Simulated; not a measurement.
# Filling a parabolic well with ω = 0.802 hartree*, with a point charge of +1 at the centre, 1 to 12 electrons, part 2 of 2

a radial solver, non-relativistic spin-polarised Kohn-Sham, LDA (Slater exchange, Perdew-Wang correlation), spherically averaged shells. The steps go on from the part before.

## 11. Electron number 10

Trying: add 2s down. Settings:

```ini
kind = parabolic
xc = PW
omega = 0.802  # hartree
z = 1  # e
electrons = 10
background = 0  # e
configuration = 1s2 1p6 2s2
```

From the run's result record (rounded, not every field):

```text
{
  "status": "converged",
  "energy_total [hartree]": 33.6579311,
  "energy_kinetic [hartree]": 7.494557,
  "energy_external [hartree]": 6.860453,
  "energy_hartree [hartree]": 23.26084,
  "energy_xc [hartree]": -3.957922,
  "energy_background [hartree]": 0.0,
  "orbitals [level, occupation, hartree, mean radius in bohr]": [
    ["1s up", 1, 5.00408, 1.43153],
    ["1p up", 3, 5.59953, 2.04968],
    ["2s up", 1, 6.04823, 2.02534],
    ["1s down", 1, 5.00408, 1.43153],
    ["1p down", 3, 5.59953, 2.04968],
    ["2s down", 1, 6.04823, 2.02534]
  ],
  "r2_mean [bohr^2]": 4.297192,
  "mag [bohr magneton]": 0,
  "err": 1.6e-09,
  "alpha [bohr^3]": 12.94093
}
```

Trying: add 1d up. Changed: configuration = 1s2 1p6 1d(up 1, down 0) 2s(up 1, down 0).

Result:

```text
{
  "status": "converged",
  "energy_total [hartree]": 33.7442991,
  "energy_kinetic [hartree]": 7.463795,
  "energy_external [hartree]": 7.171113,
  "energy_hartree [hartree]": 23.06404,
  "energy_xc [hartree]": -3.954649,
  "energy_background [hartree]": 0.0,
  "orbitals [level, occupation, hartree, mean radius in bohr]": [
    ["1s up", 1, 4.93566, 1.36741],
    ["1p up", 3, 5.57507, 2.03465],
    ["1d up", 1, 6.12472, 2.37473],
    ["2s up", 1, 5.98597, 2.03016],
    ["1s down", 1, 4.9859, 1.39175],
    ["1p down", 3, 5.61101, 2.02913]
  ],
  "r2_mean [bohr^2]": 4.302343,
  "mag [bohr magneton]": 2,
  "err": 1.3e-10
}
```

Trying: add 1d down. Changed: configuration = 1s2 1p6 1d(up 0, down 1) 2s(up 1, down 0).

Result:

```text
{
  "status": "converged",
  "energy_total [hartree]": 33.7601417,
  "energy_kinetic [hartree]": 7.461111,
  "energy_external [hartree]": 7.180484,
  "energy_hartree [hartree]": 23.05703,
  "energy_xc [hartree]": -3.938479,
  "energy_background [hartree]": 0.0,
  "orbitals [level, occupation, hartree, mean radius in bohr]": [
    ["1s up", 1, 4.94556, 1.35539],
    ["1p up", 3, 5.59438, 2.03054],
    ["2s up", 1, 6.0, 2.03784],
    ["1s down", 1, 4.97226, 1.40324],
    ["1p down", 3, 5.58868, 2.03387],
    ["1d down", 1, 6.13901, 2.37141]
  ],
  "r2_mean [bohr^2]": 4.3041,
  "mag [bohr magneton]": 0,
  "err": 1.5e-10
}
```

Trying: move 2s up to 1d up. Changed: configuration = 1s2 1p6 1d(up 1, down 0) 2s(up 0, down 1).

Result:

```text
{
  "status": "converged",
  "energy_total [hartree]": 33.7601417,
  "energy_kinetic [hartree]": 7.461111,
  "energy_external [hartree]": 7.180484,
  "energy_hartree [hartree]": 23.05703,
  "energy_xc [hartree]": -3.938479,
  "energy_background [hartree]": 0.0,
  "orbitals [level, occupation, hartree, mean radius in bohr]": [
    ["1s up", 1, 4.97226, 1.40324],
    ["1p up", 3, 5.58868, 2.03387],
    ["1d up", 1, 6.13901, 2.37141],
    ["1s down", 1, 4.94556, 1.35539],
    ["1p down", 3, 5.59438, 2.03054],
    ["2s down", 1, 6.0, 2.03784]
  ],
  "r2_mean [bohr^2]": 4.3041,
  "mag [bohr magneton]": 0,
  "err": 1.5e-10
}
```

Trying: move 2s down to 1d up: the same state as a run above.

Trying: move 2s down to 1d down: the same state as a run above.

| candidate | configuration | above the lowest (hartree*) |
| --- | --- | --- |
| add 2s down | 1s2 1p6 2s2 | lowest |
| add 1d up | 1s2 1p6 1d(up 1, down 0) 2s(up 1, down 0) | 0.0864 |
| add 1d down | 1s2 1p6 1d(up 0, down 1) 2s(up 1, down 0) | 0.102 |
| move 2s up to 1d up | 1s2 1p6 1d(up 1, down 0) 2s(up 0, down 1) | 0.102 |
| move 2s down to 1d up | 1s2 1p6 1d(up 1, down 0) 2s(up 1, down 0) | 0.0864 |
| move 2s down to 1d down | 1s2 1p6 1d(up 0, down 1) 2s(up 1, down 0) | 0.102 |

Lowest: 1s2 1p6 2s2.

## 12. 11 electrons

Trying: add 1d up. Settings:

```ini
kind = parabolic
xc = PW
omega = 0.802  # hartree
z = 1  # e
electrons = 11
background = 0  # e
configuration = 1s2 1p6 1d(up 1, down 0) 2s2
```

From the run's result record (rounded, not every field):

```text
{
  "status": "converged",
  "energy_total [hartree]": 39.9662699,
  "energy_kinetic [hartree]": 8.298256,
  "energy_external [hartree]": 8.880847,
  "energy_hartree [hartree]": 27.13691,
  "energy_xc [hartree]": -4.349745,
  "energy_background [hartree]": 0.0,
  "orbitals [level, occupation, hartree, mean radius in bohr]": [
    ["1s up", 1, 5.37294, 1.45514],
    ["1p up", 3, 5.94888, 2.08247],
    ["1d up", 1, 6.47444, 2.41285],
    ["2s up", 1, 6.3836, 2.04423],
    ["1s down", 1, 5.38505, 1.44402],
    ["1p down", 3, 5.96838, 2.07919],
    ["2s down", 1, 6.39768, 2.05189]
  ],
  "r2_mean [bohr^2]": 4.57946,
  "mag [bohr magneton]": 1,
  "err": 1.1e-09
}
```

Trying: add 1f up. Changed: configuration = 1s2 1p6 2s2 1f(up 1, down 0).

Result:

```text
{
  "status": "converged",
  "energy_total [hartree]": 40.5304797,
  "energy_kinetic [hartree]": 8.705384,
  "energy_external [hartree]": 9.230263,
  "energy_hartree [hartree]": 26.90985,
  "energy_xc [hartree]": -4.31502,
  "energy_background [hartree]": 0.0,
  "orbitals [level, occupation, hartree, mean radius in bohr]": [
    ["1s up", 1, 5.34967, 1.44679],
    ["1p up", 3, 5.93154, 2.07721],
    ["2s up", 1, 6.3649, 2.04606],
    ["1f up", 1, 7.02455, 2.66889],
    ["1s down", 1, 5.35687, 1.43488],
    ["1p down", 3, 5.94758, 2.06858],
    ["2s down", 1, 6.38018, 2.05012]
  ],
  "r2_mean [bohr^2]": 4.670787,
  "mag [bohr magneton]": 1,
  "err": 1.1e-09
}
```

Trying: move 2s down to 1d up. Changed: configuration = 1s2 1p6 1d(up 2, down 0) 2s(up 1, down 0).

Result:

```text
{
  "status": "converged",
  "energy_total [hartree]": 40.0370765,
  "energy_kinetic [hartree]": 8.270079,
  "energy_external [hartree]": 9.180728,
  "energy_hartree [hartree]": 26.9524,
  "energy_xc [hartree]": -4.366128,
  "energy_background [hartree]": 0.0,
  "orbitals [level, occupation, hartree, mean radius in bohr]": [
    ["1s up", 1, 5.30763, 1.3878],
    ["1p up", 3, 5.9275, 2.06694],
    ["1d up", 2, 6.46029, 2.40749],
    ["2s up", 1, 6.3241, 2.05117],
    ["1s down", 1, 5.36756, 1.40328],
    ["1p down", 3, 5.98027, 2.05853]
  ],
  "r2_mean [bohr^2]": 4.582587,
  "mag [bohr magneton]": 3,
  "err": 8.3e-11
}
```

Trying: move 2s down to 1d down. Changed: configuration = 1s2 1p6 1d(up 1, down 1) 2s(up 1, down 0).

Result:

```text
{
  "status": "converged",
  "energy_total [hartree]": 40.072482,
  "energy_kinetic [hartree]": 8.263462,
  "energy_external [hartree]": 9.197694,
  "energy_hartree [hartree]": 26.94072,
  "energy_xc [hartree]": -4.329395,
  "energy_background [hartree]": 0.0,
  "orbitals [level, occupation, hartree, mean radius in bohr]": [
    ["1s up", 1, 5.31582, 1.37651],
    ["1p up", 3, 5.94402, 2.06347],
    ["1d up", 1, 6.47836, 2.40832],
    ["2s up", 1, 6.33555, 2.0584],
    ["1s down", 1, 5.35367, 1.41485],
    ["1p down", 3, 5.95791, 2.06321],
    ["1d down", 1, 6.49266, 2.40525]
  ],
  "r2_mean [bohr^2]": 4.586064,
  "mag [bohr magneton]": 1,
  "err": 3.3e-11
}
```

| candidate | configuration | above the lowest (hartree*) |
| --- | --- | --- |
| add 1d up | 1s2 1p6 1d(up 1, down 0) 2s2 | lowest |
| add 1f up | 1s2 1p6 2s2 1f(up 1, down 0) | 0.564 |
| move 2s down to 1d up | 1s2 1p6 1d(up 2, down 0) 2s(up 1, down 0) | 0.0708 |
| move 2s down to 1d down | 1s2 1p6 1d(up 1, down 1) 2s(up 1, down 0) | 0.106 |

Kept: 1s2 1p6 1d(up 1, down 0) 2s2.

## 13. N = 12

Trying: add 1d up. Settings:

```ini
kind = parabolic
xc = PW
omega = 0.802  # hartree
z = 1  # e
electrons = 12
background = 0  # e
configuration = 1s2 1p6 1d(up 2, down 0) 2s2
```

From the run's result record (rounded, not every field):

```text
{
  "status": "converged",
  "energy_total [hartree]": 46.6059021,
  "energy_kinetic [hartree]": 9.066053,
  "energy_external [hartree]": 11.00588,
  "energy_hartree [hartree]": 31.29201,
  "energy_xc [hartree]": -4.758049,
  "energy_background [hartree]": 0.0,
  "orbitals [level, occupation, hartree, mean radius in bohr]": [
    ["1s up", 1, 5.73564, 1.47711],
    ["1p up", 3, 6.29414, 2.11398],
    ["1d up", 2, 6.8043, 2.44466],
    ["2s up", 1, 6.71547, 2.06334],
    ["1s down", 1, 5.75836, 1.45566],
    ["1p down", 3, 6.3305, 2.10808],
    ["2s down", 1, 6.74149, 2.07832]
  ],
  "r2_mean [bohr^2]": 4.840063,
  "mag [bohr magneton]": 2,
  "err": 8.5e-10
}
```

Trying: add 1d down. Changed: configuration = 1s2 1p6 1d(up 1, down 1) 2s2.

Result:

```text
{
  "status": "converged",
  "energy_total [hartree]": 46.6252403,
  "energy_kinetic [hartree]": 9.062394,
  "energy_external [hartree]": 11.0134,
  "energy_hartree [hartree]": 31.28721,
  "energy_xc [hartree]": -4.737764,
  "energy_background [hartree]": 0.0,
  "orbitals [level, occupation, hartree, mean radius in bohr]": [
    ["1s up", 1, 5.74599, 1.46687],
    ["1p up", 3, 6.31092, 2.11129],
    ["1d up", 1, 6.8222, 2.44581],
    ["2s up", 1, 6.72715, 2.07038],
    ["1s down", 1, 5.74599, 1.46687],
    ["1p down", 3, 6.31092, 2.11129],
    ["1d down", 1, 6.8222, 2.44581],
    ["2s down", 1, 6.72715, 2.07038]
  ],
  "r2_mean [bohr^2]": 4.841785,
  "mag [bohr magneton]": 0,
  "err": 3.6e-10
}
```

Trying: add 1f up. Changed: configuration = 1s2 1p6 1d(up 1, down 0) 2s2 1f(up 1, down 0).

Result:

```text
{
  "status": "converged",
  "energy_total [hartree]": 47.1557268,
  "energy_kinetic [hartree]": 9.469719,
  "energy_external [hartree]": 11.34778,
  "energy_hartree [hartree]": 31.0628,
  "energy_xc [hartree]": -4.72457,
  "energy_background [hartree]": 0.0,
  "orbitals [level, occupation, hartree, mean radius in bohr]": [
    ["1s up", 1, 5.71345, 1.46885],
    ["1p up", 3, 6.27759, 2.10844],
    ["1d up", 1, 6.79032, 2.44114],
    ["2s up", 1, 6.69796, 2.06477],
    ["1f up", 1, 7.34092, 2.69933],
    ["1s down", 1, 5.73164, 1.44671],
    ["1p down", 3, 6.31083, 2.09751],
    ["2s down", 1, 6.72503, 2.07652]
  ],
  "r2_mean [bohr^2]": 4.922246,
  "mag [bohr magneton]": 2,
  "err": 7.6e-10
}
```

Trying: move 1d up to 1d down: the same state as a run above.

Trying: move 2s down to 1d up. Changed: configuration = 1s2 1p6 1d(up 3, down 0) 2s(up 1, down 0).

Result:

```text
{
  "status": "converged",
  "energy_total [hartree]": 46.6637147,
  "energy_kinetic [hartree]": 9.039895,
  "energy_external [hartree]": 11.29613,
  "energy_hartree [hartree]": 31.11897,
  "energy_xc [hartree]": -4.791279,
  "energy_background [hartree]": 0.0,
  "orbitals [level, occupation, hartree, mean radius in bohr]": [
    ["1s up", 1, 5.67295, 1.40689],
    ["1p up", 3, 6.27515, 2.09814],
    ["1d up", 3, 6.79237, 2.43948],
    ["2s up", 1, 6.65815, 2.07221],
    ["1s down", 1, 5.74139, 1.41398],
    ["1p down", 3, 6.34267, 2.08733]
  ],
  "r2_mean [bohr^2]": 4.84173,
  "mag [bohr magneton]": 4,
  "err": 2.5e-10
}
```

Trying: move 2s down to 1d down. Changed: configuration = 1s2 1p6 1d(up 2, down 1) 2s(up 1, down 0).

Result:

```text
{
  "status": "converged",
  "energy_total [hartree]": 46.7159621,
  "energy_kinetic [hartree]": 9.030175,
  "energy_external [hartree]": 11.31956,
  "energy_hartree [hartree]": 31.10312,
  "energy_xc [hartree]": -4.736891,
  "energy_background [hartree]": 0.0,
  "orbitals [level, occupation, hartree, mean radius in bohr]": [
    ["1s up", 1, 5.6798, 1.3961],
    ["1p up", 3, 6.28956, 2.09506],
    ["1d up", 2, 6.80808, 2.44034],
    ["2s up", 1, 6.66773, 2.07906],
    ["1s down", 1, 5.7274, 1.42565],
    ["1p down", 3, 6.32039, 2.09193],
    ["1d down", 1, 6.84051, 2.43845]
  ],
  "r2_mean [bohr^2]": 4.846414,
  "mag [bohr magneton]": 2,
  "err": 1.9e-10
}
```

| candidate | configuration | above the lowest (hartree*) |
| --- | --- | --- |
| add 1d up | 1s2 1p6 1d(up 2, down 0) 2s2 | lowest |
| add 1d down | 1s2 1p6 1d(up 1, down 1) 2s2 | 0.0193 |
| add 1f up | 1s2 1p6 1d(up 1, down 0) 2s2 1f(up 1, down 0) | 0.550 |
| move 1d up to 1d down | 1s2 1p6 1d(up 1, down 1) 2s2 | 0.0193 |
| move 2s down to 1d up | 1s2 1p6 1d(up 3, down 0) 2s(up 1, down 0) | 0.0578 |
| move 2s down to 1d down | 1s2 1p6 1d(up 2, down 1) 2s(up 1, down 0) | 0.110 |

Kept: 1s2 1p6 1d(up 2, down 0) 2s2.

From the same record, its empty bound levels (hartree) and its density (bohr, e/bohr³):

```text
empty: [["1f up", 7.3534], ["2p up", 7.4716], ["1g up", 7.9397], ["1d down", 6.8431], ["1f down", 7.391], ["2p down", 7.4958], ["1g down", 7.9745]]
r: [0.088, 0.3091, 0.5303, 0.7514, 0.9725, 1.194, 1.415, 1.636, 1.857, 2.078, 2.299, 2.52, 2.742, 2.963, 3.184, 3.405, 3.626, 3.847, 4.068, 4.289]
n: [1.022, 0.6594, 0.4332, 0.2955, 0.2152, 0.1714, 0.1487, 0.1356, 0.1238, 0.1089, 0.09003, 0.06889, 0.04828, 0.03093, 0.01803, 0.009553, 0.004598, 0.002012, 0.0008001, 0.0002902]
```

## 14. Collected

| N | configuration | unpaired | chemical potential (hartree*) | addition energy (hartree*) | rms radius (bohr*) |
| --- | --- | --- | --- | --- | --- |
| 1 | 1s(up 1, down 0) | 1 | 0.03914 | 0.842 | 1.07 |
| 2 | 1s2 | 0 | 0.8806 | 1.56 | 1.18 |
| 3 | 1s2 1p(up 1, down 0) | 1 | 2.440 | 0.438 | 1.44 |
| 4 | 1s2 1p(up 2, down 0) | 2 | 2.878 | 0.440 | 1.58 |
| 5 | 1s2 1p(up 3, down 0) | 3 | 3.318 | 0.544 | 1.69 |
| 6 | 1s2 1p(up 3, down 1) | 2 | 3.862 | 0.394 | 1.77 |
| 7 | 1s2 1p(up 3, down 2) | 1 | 4.256 | 0.394 | 1.85 |
| 8 | 1s2 1p6 | 0 | 4.650 | 0.813 | 1.91 |
| 9 | 1s2 1p6 2s(up 1, down 0) | 1 | 5.464 | 0.406 | 2.00 |
| 10 | 1s2 1p6 2s2 | 0 | 5.869 | 0.439 | 2.07 |
| 11 | 1s2 1p6 1d(up 1, down 0) 2s2 | 1 | 6.308 | 0.331 | 2.14 |
| 12 | 1s2 1p6 1d(up 2, down 0) 2s2 | 2 | 6.640 | - | 2.20 |

Chemical potential E(N) - E(N-1); addition energy E(N+1) + E(N-1) - 2E(N).

Density of N = 12:

r (bohr*), 4πr² × density and a bar:
```
     0.09       0.10 
     0.42       1.18 ######
     0.75       2.10 ###########
     1.08       2.80 ##############
     1.42       3.74 ###################
     1.75       4.98 #########################
     2.08       5.91 ##############################
     2.41       5.80 #############################
     2.74       4.56 #######################
     3.07       2.84 ##############
     3.40       1.39 #######
     3.74       0.54 ###
     4.07       0.17 #
     4.40       0.04
```

## 15. What came out

The summary covers parts 1 to 2.

```
               quantity                                    value
     closed shells at N                              2, 8 and 10
largest addition energy  1.56 hartree* at N = 2 (of N = 1 to 11)
most unpaired electrons                               3 at N = 5
polarisability at N = 2                             1.458 bohr*³
configuration at N = 12             1s2 1p6 1d(up 2, down 0) 2s2
```

In words: All occupied shells are full at N = 2, 8 and 10; the largest second difference falls on N = 2. Among the lowest states kept at each count, up to 3 electrons are unpaired (N = 5), since exchange favours parallel spins. Only a few candidates are tried at each count, so a lower state may have been missed.
